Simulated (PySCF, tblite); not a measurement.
# C4H8GaNO2: geometry, infrared bands and NMR shifts

Wanted: the infrared bands and NMR shifts of C4H8GaNO2 (`C[NH][Ga]1[CH2]OC=C[O]1`), by calculation.

Programs: tblite 0.8.0 and PySCF 2.14.0, with density-fitted response routines of our own. Each step states its level of theory. These are calculated values for one molecule in the gas phase, unless marked as measured. Atoms are numbered from 0 throughout.

**1. Starting geometry**

16 atoms, charge 0, multiplicity 1; geometry from: force field or distance geometry start.

Bonds of the start (Å): C0–N1 1.45, N1–Ga2 2.15, Ga2–C3 1.89, C3–O4 1.39, O4–C5 1.37, C5–C6 1.31, C6–O7 1.38, O7–Ga2 1.74, C0–H8 1.11, C0–H9 1.12, C0–H10 1.11, N1–H11 1.04, C3–H12 1.11, C3–H13 1.13, C5–H14 1.10, C6–H15 1.10.

**2. Relaxing the molecule with GFN2-xTB**

The job: settings as JSON, then the geometry in Å.

```
{"job": {"kind": "relax", "xc": "GFN2-xTB", "basis": "xTB"}, "charge": 0, "multiplicity": 1}
C     -2.649200     0.896900     0.595100
N     -1.972900     0.342600    -0.556800
Ga    -0.243100     0.099200     0.701800
C      0.580100    -1.559000     0.310200
O      1.642500    -1.144600    -0.482100
C      2.541700    -0.153800    -0.192500
C      2.264100     0.941100     0.478700
O      1.025100     1.259700     0.992700
H     -2.015300     1.731100     0.966600
H     -3.672600     1.227500     0.273600
H     -2.686000     0.084000     1.351500
H     -2.230600    -0.652500    -0.712300
H     -0.206300    -2.031400    -0.307500
H      0.946000    -2.377600     0.995000
H      3.570600    -0.291900    -0.543000
H      3.098400     1.637500     0.652400
```

On the command line:

```sh
> OMP_NUM_THREADS=1 python probes_run.py task.json out
```

This one command runs all jobs of the session in turn.

Log:

```text
step      E/eV     max force
  0    -674.90179    3.204
  1    -675.27978    1.766
  2    -675.52806    1.267
  3    -675.65882    1.249
  4    -675.74822    1.291
  5    -675.86286    0.873
  6    -675.95150    1.096
  7    -676.03216    0.774
  8    -676.08455    0.846
  9    -676.13091    0.820
 10    -676.18793    0.742
 11    -676.24860    0.697
 12    -676.29796    0.638
 13    -676.35582    0.772
 14    -676.42427    0.707
 15    -676.49657    0.728
 16    -676.55785    0.506
 17    -676.59630    0.392
 18    -676.61804    0.447
 19    -676.63778    0.376
 20    -676.65427    0.323
 21    -676.66316    0.184
 22    -676.66751    0.156
 23    -676.67099    0.147
 24    -676.67469    0.179
 25    -676.67835    0.162
 26    -676.68135    0.132
 27    -676.68377    0.143
 28    -676.68639    0.141
 29    -676.68960    0.151
 30    -676.69291    0.171
 31    -676.69618    0.148
 32    -676.69969    0.142
 33    -676.70356    0.142
 34    -676.70739    0.162
 35    -676.71077    0.177
 36    -676.71355    0.125
 37    -676.71626    0.130
 38    -676.71937    0.145
 39    -676.72257    0.141
 40    -676.72557    0.139
 41    -676.72853    0.133
 42    -676.73178    0.151
 43    -676.73525    0.143
 44    -676.73866    0.129
 45    -676.74187    0.134
 46    -676.74541    0.151
 47    -676.74969    0.147
 48    -676.75374    0.137
 49    -676.75620    0.166
 50    -676.75742    0.184
 51    -676.75974    0.107
 52    -676.76274    0.083
 53    -676.76703    0.104
 54    -676.77191    0.149
 55    -676.77648    0.173
 56    -676.77995    0.132
 57    -676.78176    0.094
 58    -676.78332    0.150
 59    -676.78492    0.091
 60    -676.78708    0.085
 61    -676.78803    0.085
 62    -676.79011    0.091
 63    -676.79194    0.091
 64    -676.79424    0.119
 65    -676.79634    0.142
 66    -676.79853    0.141
 67    -676.80071    0.117
 68    -676.80293    0.119
 69    -676.80517    0.134
 70    -676.80759    0.107
 71    -676.80990    0.111
 72    -676.81173    0.089
 73    -676.81302    0.089
 74    -676.81411    0.078
 75    -676.81517    0.074
 76    -676.81649    0.089
 77    -676.81783    0.091
 78    -676.81913    0.084
 79    -676.82034    0.085
 80    -676.82147    0.112
 81    -676.82269    0.127
 82    -676.82422    0.107
 83    -676.82627    0.119
 84    -676.82873    0.146
 85    -676.83153    0.156
 86    -676.83434    0.153
 87    -676.83673    0.114
 88    -676.83824    0.109
 89    -676.83921    0.067
 90    -676.83975    0.045
 91    -676.84016    0.061
 92    -676.84071    0.069
 93    -676.84123    0.062
 94    -676.84167    0.057
 95    -676.84200    0.046
 96    -676.84230    0.040
 97    -676.84261    0.033
 98    -676.84290    0.041
 99    -676.84312    0.045
100    -676.84331    0.038
101    -676.84350    0.034
102    -676.84374    0.041
103    -676.84407    0.056
104    -676.84456    0.073
105    -676.84530    0.077
106    -676.84629    0.090
107    -676.84736    0.078
108    -676.84828    0.081
109    -676.84899    0.072
110    -676.84966    0.056
111    -676.85035    0.070
112    -676.85090    0.069
113    -676.85124    0.060
114    -676.85150    0.043
115    -676.85173    0.051
116    -676.85204    0.029
117    -676.85220    0.022
118    -676.85234    0.021
119    -676.85238    0.018
120    -676.85242    0.013
121    -676.85244    0.010
122    -676.85246    0.012
123    -676.85247    0.011
124    -676.85249    0.009
```

Relaxation path: (not every step is listed)

```
step  energy from step 0 (eV)  largest force (eV/Å)
   0                   0.0000                3.2038
   1                  -0.3780                1.7664
   2                  -0.6263                1.2668
   3                  -0.7570                1.2492
   4                  -0.8464                1.2913
   5                  -0.9611                0.8729
   6                  -1.0497                1.0956
   7                  -1.1304                0.7744
   8                  -1.1828                0.8460
  19                  -1.7360                0.3765
  30                  -1.7911                0.1715
  41                  -1.8267                0.1331
  52                  -1.8610                0.0834
  63                  -1.8901                0.0905
  74                  -1.9123                0.0775
  85                  -1.9297                0.1558
  96                  -1.9405                0.0397
 107                  -1.9456                0.0781
 118                  -1.9506                0.0215
 119                  -1.9506                0.0181
 120                  -1.9506                0.0127
 121                  -1.9506                0.0102
 122                  -1.9507                0.0121
 123                  -1.9507                0.0106
 124                  -1.9507                0.0091
```

Close pairs (by a distance rule), those that changed most:

```
  bond  before (Å)  after (Å)  change (Å)
N1–Ga2       2.153      1.872      -0.281
Ga2–C3       1.892      2.115      +0.222
Ga2–O7       1.743      1.825      +0.082
 C6–O7       1.379      1.344      -0.034
C3–H13       1.128      1.098      -0.031
 C0–H9       1.122      1.094      -0.029
N1–H11       1.040      1.016      -0.024
 C0–H8       1.112      1.091      -0.020
```

The next job starts from the end point, and lists it.

**3. Harmonic vibrations with GFN2-xTB**

The job: settings as JSON, then the geometry in Å.

```
{"job": {"kind": "ir", "xc": "GFN2-xTB", "basis": "xTB"}, "charge": 0, "multiplicity": 1}
C     -2.722011     1.285240     0.595355
N     -2.221368     0.018639     0.061300
Ga    -0.446354    -0.506294     0.341248
C      1.079433    -1.885959    -0.148456
O      2.045134    -1.127775    -0.813711
C      2.641609    -0.120277    -0.073465
C      1.975331     0.804795     0.616328
O      0.637424     0.926523     0.664000
H     -1.899604     2.002344     0.610720
H     -3.508152     1.670179    -0.060586
H     -3.128811     1.195396     1.608494
H     -2.929038    -0.705014     0.148210
H      0.761615    -2.673848    -0.832268
H      1.468158    -2.319003     0.782219
H      3.717162    -0.105080    -0.166418
H      2.521873     1.549079     1.190585
```

Log:

```text
mode    cm-1     km/mol
  1      47.7      0.44
  2      73.9      0.68
  3      95.6      1.04
  4     148.8      2.54
  5     167.4     11.58
  6     177.7      8.17
  7     222.3      9.24
  8     242.4     15.99
  9     324.1      8.44
 10     394.7     18.78
 11     426.0     74.18
 12     476.0     28.62
 13     516.2      6.65
 14     567.3     70.48
 15     652.1     44.27
 16     728.2     32.22
 17     790.4     31.05
 18     827.6      2.74
 19     924.9     92.77
 20    1016.6     32.25
 21    1036.1    165.16
 22    1057.0     16.43
 23    1068.2     62.90
 24    1097.8     25.40
 25    1149.7     69.40
 26    1185.3     20.61
 27    1239.2     61.04
 28    1290.1      3.86
 29    1297.8     51.24
 30    1398.0      0.64
 31    1403.6      1.53
 32    1471.3     10.50
 33    1482.7      3.81
 34    1672.1     41.46
 35    2850.4     36.75
 36    2909.9     52.83
 37    2944.9     80.77
 38    2960.2     10.79
 39    2981.3     54.71
 40    2985.2      7.17
 41    3074.9     24.26
 42    3328.3      7.33
```

The strongest bands and the atoms that carry them (share of the mass-weighted mode):

```
cm⁻¹  km/mol                                 atoms
 426    74.2  O7 43 %, Ga2 16 %, N1 14 %, H11 12 %
 567    70.5                     H11 58 %, N1 24 %
 925    92.8             C5 28 %, C3 24 %, O4 24 %
1036   165.2             O4 32 %, C3 23 %, C5 14 %
1068    62.9            O7 31 %, C6 27 %, H14 24 %
1150    69.4           H12 39 %, H13 22 %, O4 16 %
1239    61.0                    H14 40 %, H15 35 %
2945    80.8                               H9 86 %
```

**4. Shielding tensors: PBE0/pcSseg-1**

The job, as its differences from that of step 3:

```diff
@@ -1,2 +1,2 @@
-{"job": {"kind": "ir", "xc": "GFN2-xTB", "basis": "xTB"}, "charge": 0, "multiplicity": 1}
+{"job": {"kind": "nmr", "xc": "PBE0", "basis": "pcSseg-1"}, "charge": 0, "multiplicity": 1}
 C     -2.722011     1.285240     0.595355
```

With the program's defaults for keys left out, this is: GIAO PBE0/pcSseg-1 NMR shielding, non-relativistic, gas phase.

Log:

```text
coarse grid: 63392 points
cycle   1  E = -2286.1627029172  dE =  5.310e-01  |g| = 1.280e+00  |ddm| = 3.786e+00
cycle   2  E = -2285.6981226084  dE =  4.646e-01  |g| = 2.031e+00  |ddm| = 2.152e+00
cycle   3  E = -2286.3566348115  dE = -6.585e-01  |g| = 2.920e-01  |ddm| = 1.631e+00
cycle   4  E = -2286.3697513834  dE = -1.312e-02  |g| = 1.276e-01  |ddm| = 2.645e-01
cycle   5  E = -2286.3721202983  dE = -2.369e-03  |g| = 4.330e-02  |ddm| = 1.330e-01
cycle   6  E = -2286.3725336769  dE = -4.134e-04  |g| = 1.327e-02  |ddm| = 4.581e-02
cycle   7  E = -2286.3725633785  dE = -2.970e-05  |g| = 2.011e-03  |ddm| = 1.021e-02
cycle   8  E = -2286.3725641104  dE = -7.319e-07  |g| = 1.066e-03  |ddm| = 2.249e-03
final grid: 134512 points
cycle   9  E = -2286.3726248339  dE =  4.484e-07  |g| = 1.827e-03  |ddm| = 2.213e-03
cycle  10  E = -2286.3726230557  dE =  1.778e-06  |g| = 3.386e-03  |ddm| = 3.735e-03
cycle  11  E = -2286.3726255386  dE = -2.483e-06  |g| = 1.816e-04  |ddm| = 2.541e-03
cycle  12  E = -2286.3726255462  dE = -7.521e-09  |g| = 3.475e-05  |ddm| = 1.745e-04
cycle  13  E = -2286.3726255464  dE = -2.501e-10  |g| = 7.552e-06  |ddm| = 3.205e-05
converged SCF energy = -2286.3726255464

GIAO shielding tensors (ppm)
atom      isotropic    diamagn.    paramagn.     s11        s22        s33       span
  0 C      150.601     242.376     -91.774    124.831    142.745    184.227     59.396
  1 N      201.091     323.850    -122.759    139.553    215.341    248.378    108.825
  2 Ga    1457.580    2643.067   -1185.487   1241.694   1418.688   1712.357    470.663
  3 C      121.045     250.278    -129.233     86.419    106.148    170.568     84.149
  4 O      264.500     395.178    -130.679    173.689    241.704    378.106    204.417
  5 C       52.582     251.690    -199.108    -32.071     83.379    106.438    138.509
  6 C       39.915     246.277    -206.362    -48.142     68.008     99.878    148.020
  7 O      149.464     403.528    -254.064    -64.510    142.723    370.180    434.691
  8 H       27.990      29.652      -1.662     22.474     28.463     33.034     10.560
  9 H       28.654      27.088       1.566     23.449     26.291     36.222     12.773
 10 H       28.593      27.510       1.082     23.404     26.286     36.088     12.684
 11 H       29.837      32.469      -2.633     21.826     28.609     39.075     17.249
 12 H       27.015      30.109      -3.093     22.314     26.949     31.783      9.469
 13 H       27.550      29.518      -1.968     21.970     27.250     33.429     11.459
 14 H       25.678      29.015      -3.337     23.007     25.545     28.483      5.475
 15 H       25.025      28.857      -3.832     21.444     25.370     28.260      6.817
```

Wall time 79 s (1 thread of Arm Neoverse N1, shared host); peak memory 1 GiB.

The references, computed at this level on geometries of the same kind, shield at (ppm): 1H TMS 31.72, 13C TMS 186.9, 15N NH3 267.7, 17O H2O 336.1. Their shielding less the atom's gives the shift. The references are single molecules in the gas phase, so shifts against H2O, NH3, PH3, H3PO4 or CFCl3 are not on the usual liquid scales and can be off by tens of ppm. Atoms listed in one row are averaged.

```
      atoms                                   environment  σ (ppm)  δ (ppm)
         C6                  alkene carbon bearing oxygen     39.9    147.0
         C5                  alkene carbon bearing oxygen     52.6    134.3
         C3                    sp3 CH2 bonded to Ga and O    121.0     65.9
         C0                     methyl carbon bonded to N    150.6     36.3
        H15   hydrogen on an alkene carbon bearing oxygen    25.02     6.69
        H14   hydrogen on an alkene carbon bearing oxygen    25.68     6.04
   H12, H13     hydrogen on an sp3 CH2 bonded to Ga and O    27.28     4.43
H8, H9, H10       hydrogen on a methyl carbon bonded to N    28.41     3.30
        H11        hydrogen on a nitrogen bonded to C, Ga    29.84     1.88
         N1                   nitrogen bonded to C, Ga, H    201.1     66.6
        Ga2    Ga bonded to C, N, O, in a 6-membered ring     1458        –
         O7  oxygen bonded to C, Ga, in a 6-membered ring    149.5    186.6
         O4                                  ether oxygen    264.5     71.6
```

Charges from the same density, by scheme (e):

```
atoms  Mulliken    IAO  Hirshfeld  ESP fit
   C0     -0.10  -0.29      -0.08     0.22
   N1     -0.75  -0.60      -0.27    -0.69
  Ga2      0.97   0.84       0.51     0.68
   C3     -0.18  -0.28      -0.09    -0.36
   O4     -0.46  -0.33      -0.13    -0.14
   C5      0.03  -0.07      -0.04    -0.11
   C6      0.18   0.02      -0.01    -0.12
   O7     -0.68  -0.56      -0.27    -0.28
```

Mayer bond orders: C0–N1 0.95, N1–Ga2 0.95, Ga2–C3 0.87, C3–O4 0.89, O4–C5 0.95, C5–C6 1.79, C6–O7 1.04, O7–Ga2 0.70.

Ring of atoms Ga2, C3, O4, C5, C6, O7: NICS(0) -1.1, NICS(1) -1.7, NICS(1)zz 0.8 ppm (means of both faces).

Orbitals, density, ELF and potential are computed afterwards from the orbital file.

Frontier orbitals at PBE0/pcSseg-1, with the share of their density that lies nearest to each atom:

```
orbital  energy (eV)                                         lies on
   HOMO        -5.86  C5, C6 about 22 % each; O4, O7 about 17 % each
   LUMO        -1.02                      Ga2 46 %; N1 11 %; C3 10 %
```

ELF in a plane through or near 10 of the atoms.

Values, 10 rows by 14 columns:
```
0.00 0.00 0.00 0.00 0.00 0.00 0.00 0.00 0.00 0.00 0.00 0.00 0.00 0.00
0.00 0.00 0.00 0.00 0.00 0.01 0.00 0.00 0.00 0.00 0.00 0.00 0.00 0.00
0.00 0.00 0.00 0.00 0.62 0.96 0.03 0.03 0.00 0.01 0.01 0.00 0.00 0.00
0.00 0.00 0.32 0.48 0.13 0.49 0.46 0.81 0.02 0.99 0.87 0.01 0.00 0.00
0.00 0.00 0.93 0.99 0.19 0.63 0.75 0.77 0.02 0.92 0.53 0.39 0.05 0.00
0.00 0.00 0.01 0.10 0.63 0.14 0.17 0.68 0.34 0.70 0.58 0.45 0.06 0.00
0.00 0.00 0.00 0.21 0.42 0.27 0.86 0.20 0.43 0.88 0.78 0.00 0.00 0.00
0.00 0.00 0.00 0.01 0.46 0.99 0.45 0.16 0.01 0.65 0.83 0.00 0.00 0.00
0.00 0.00 0.00 0.00 0.15 0.90 0.11 0.00 0.00 0.00 0.00 0.00 0.00 0.00
0.00 0.00 0.00 0.00 0.00 0.00 0.00 0.00 0.00 0.00 0.00 0.00 0.00 0.00
```
The map spans 12.8 Å across and 10.2 Å up, centred on the molecule. Atoms in the plane (x, y in Å): C0 (3.0, 0.4), N1 (2.1, -0.8), Ga2 (0.3, -0.6), C3 (-1.6, -1.5), C5 (-2.6, 0.6), C6 (-1.6, 1.5), O7 (-0.3, 1.1), H8 (2.4, 1.3), H11 (2.5, -1.6), H12 (-1.6, -2.5).

On the surface of density 0.002 e/bohr³ the electrostatic potential runs from -1.42 V near O7 to 1.72 V near Ga2.

**5. Summary of results**

```
                                                              quantity                             value
                             strongest single infrared mode (GFN2-xTB)             1036 cm⁻¹, 165 km/mol
                                          zero-point energy (GFN2-xTB)                     72.5 kcal/mol
                                13C shifts against TMS (PBE0/pcSseg-1)      147.0, 134.3, 65.9, 36.3 ppm
1H shifts against TMS (PBE0/pcSseg-1, means over atoms taken as alike)  6.69, 6.04, 4.43, 3.30, 1.88 ppm
                                15N shifts against NH3 (PBE0/pcSseg-1)                          66.6 ppm
                                17O shifts against H2O (PBE0/pcSseg-1)                   186.6, 71.6 ppm
                                      shieldings of Ga (PBE0/pcSseg-1)                    Ga2 1457.6 ppm
                                 surface potential, least and greatest                -1.42 V and 1.72 V
```

What this shows: Over 124 steps the energy fell by 1.951 eV; of the close pairs, N1–Ga2 changed most, 2.153 to 1.872 Å. No mode is imaginary among the 42: a minimum at this level. The strongest single mode, at 1036 cm⁻¹, is spread over many atoms; the largest shares are those of O4, C3. GFN2-xTB is a fitted tight-binding method: band positions and strengths are rough. Its intensities can rank the bands wrongly. At PBE0/pcSseg-1: The widest tensor belongs to Ga2: span 471 ppm, with a paramagnetic part of -1185 ppm. By nearest atom (PBE0/pcSseg-1), the HOMO sits on C5, C6 about 22 % each; O4, O7 about 17 % each and the LUMO on Ga2 46 %; N1 11 %. Spin-orbit coupling is left out, which matters for shieldings and couplings at and beside the heavy atoms.
